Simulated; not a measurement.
# K2ZrF6: the cost of one run

Computed with an electronic-structure code (DFT, PBE, plane-wave PAW, default files, scalar-relativistic, as far as a step names no other, unless a step's input says otherwise).

**1. Starting point**

Symmetry: C2/c, No. 15, monoclinic system. The conventional cell has a = 6.566 Å, b = 11.444 Å, c = 6.942 Å, α = 90.00°, β = 90.57°, γ = 90.00°. Around K (site symmetry 1) lie 10 F at 2.69 to 3.14 Å. Zr (site symmetry 2) is surrounded by 8 F at 2.06 to 2.22 Å. F (site symmetry 1) is surrounded by 1 Zr at 2.06 Å and 3 K at 2.69 to 2.82 Å. F (site symmetry 1) has 1 Zr at 2.10 Å and 4 K at 2.69 to 2.78 Å as nearest neighbours. F (site symmetry 1) is surrounded by 2 Zr at 2.15 to 2.22 Å and 2 K at 2.80 to 3.02 Å.

As a file:

```cif
data_structure
_symmetry_space_group_name_H-M 'C2/c'
_symmetry_Int_Tables_number 15
_cell_length_a 6.5665
_cell_length_b 11.4444
_cell_length_c 6.9420
_cell_angle_alpha 90.000
_cell_angle_beta 90.567
_cell_angle_gamma 90.000
_cell_volume 521.66
loop_
_atom_site_label
_atom_site_type_symbol
_atom_site_symmetry_multiplicity
_atom_site_Wyckoff_symbol
_atom_site_fract_x
_atom_site_fract_y
_atom_site_fract_z
_atom_site_occupancy
K1 K 8 f 0.01913 0.34305 0.50207 1
Zr1 Zr 4 e 0.00000 0.04861 0.75000 1
F1 F 8 f 0.79160 0.48659 0.71842 1
F2 F 8 f 0.19190 0.19488 0.77537 1
F3 F 8 f 0.96620 0.10014 0.04612 1
```

The earlier run gave: gap on the mesh 5.79 eV, largest force 0.017 eV/Å, pressure 2.3 GPa.

Like atoms gathered into sites:

| site | atoms | first shell | V_zz (10²¹ V/m²) | η | C_Q (MHz) |
| --- | --- | --- | --- | --- | --- |
| K | 1, 2, 3, 4 | 10 F at 2.69–3.14 Å | -1.09 | 0.08 | -1.59 (³⁹K) |
| Zr | 5, 6 | 8 F at 2.06–2.22 Å | 9.72 | 0.97 | -41.4 (⁹¹Zr) |
| F7 | 7, 8, 9, 10 | 1 Zr at 2.06 Å; also 4 K at 2.69–3.14 Å | 4.76 | 0.80 | – |
| F11 | 11, 12, 13, 14 | 1 Zr at 2.10 Å; also 4 K at 2.69–2.78 Å | 5.25 | 0.45 | – |
| F15 | 15, 16, 17, 18 | 2 Zr at 2.15–2.22 Å, angle 113°; also 2 K at 2.80–3.02 Å | 5.38 | 0.86 | – |

V_zz is the principal component of the electric field gradient with the largest magnitude, η = (V_xx − V_yy)/V_zz and C_Q = eQV_zz/h. Quadrupole moments are those of Pyykkö's year-2017 table. A dash under C_Q marks elements without a common quadrupolar isotope.

**2. Trying other settings (scf.occupations.width = 0.001)**

The input, input.yaml:

```yaml
crystal:
  lattice:
    - [3.28323, -5.7222, 0.0]
    - [3.28323, 5.7222, 0.0]
    - [-0.0686729946, 0.0, 6.9416803225]
  atoms:
    - { symbol: K, position: [0.6760823671, 0.3621739308, 0.002066805] }
    - { symbol: K, position: [0.6378260692, 0.3239176329, 0.497933195] }
    - { symbol: K, position: [0.3239176329, 0.6378260692, 0.997933195] }
    - { symbol: K, position: [0.3621739308, 0.6760823671, 0.502066805] }
    - { symbol: Zr, position: [0.9513921925, 0.0486078075, 0.25] }
    - { symbol: Zr, position: [0.0486078075, 0.9513921925, 0.75] }
    - { symbol: F, position: [0.3050118525, 0.2781857572, 0.2184155819] }
    - { symbol: F, position: [0.7218142428, 0.6949881475, 0.2815844181] }
    - { symbol: F, position: [0.6949881475, 0.7218142428, 0.7815844181] }
    - { symbol: F, position: [0.2781857572, 0.3050118525, 0.7184155819] }
    - { symbol: F, position: [0.9970146885, 0.3867764381, 0.2753710031] }
    - { symbol: F, position: [0.6132235619, 0.0029853115, 0.2246289969] }
    - { symbol: F, position: [0.0029853115, 0.6132235619, 0.7246289969] }
    - { symbol: F, position: [0.3867764381, 0.9970146885, 0.7753710031] }
    - { symbol: F, position: [0.8660594076, 0.0663331729, 0.5461163362] }
    - { symbol: F, position: [0.9336668271, 0.1339405924, 0.9538836638] }
    - { symbol: F, position: [0.1339405924, 0.9336668271, 0.4538836638] }
    - { symbol: F, position: [0.0663331729, 0.8660594076, 0.0461163362] }
kpoints:
  mp_grid: { grid: [4, 4, 3] }
scf:
  occupations: { method: fermi_dirac, width: 0.001 }
hamiltonian:
  xc: pbe
  pseudopotentials: { kind: paw }
output:
  forces: true
  stress: true
  populations: true
  efg:
    quadrupole_moments_barn: { K: 0.0603, Zr: -0.176 }
    contact_densities: true
```

Run with:

```bash
> dft run input.yaml --threads 1 --pin off --max-ram 3072MiB --backend cpu --events-out ev --progress --plain --runs-dir out
```

**Question.** How long does this run take on 1 thread of Intel Xeon Platinum 8488C (Sapphire Rapids), shared host, and how much memory does it need?

About 32 s, with a peak of 0.76 GiB.
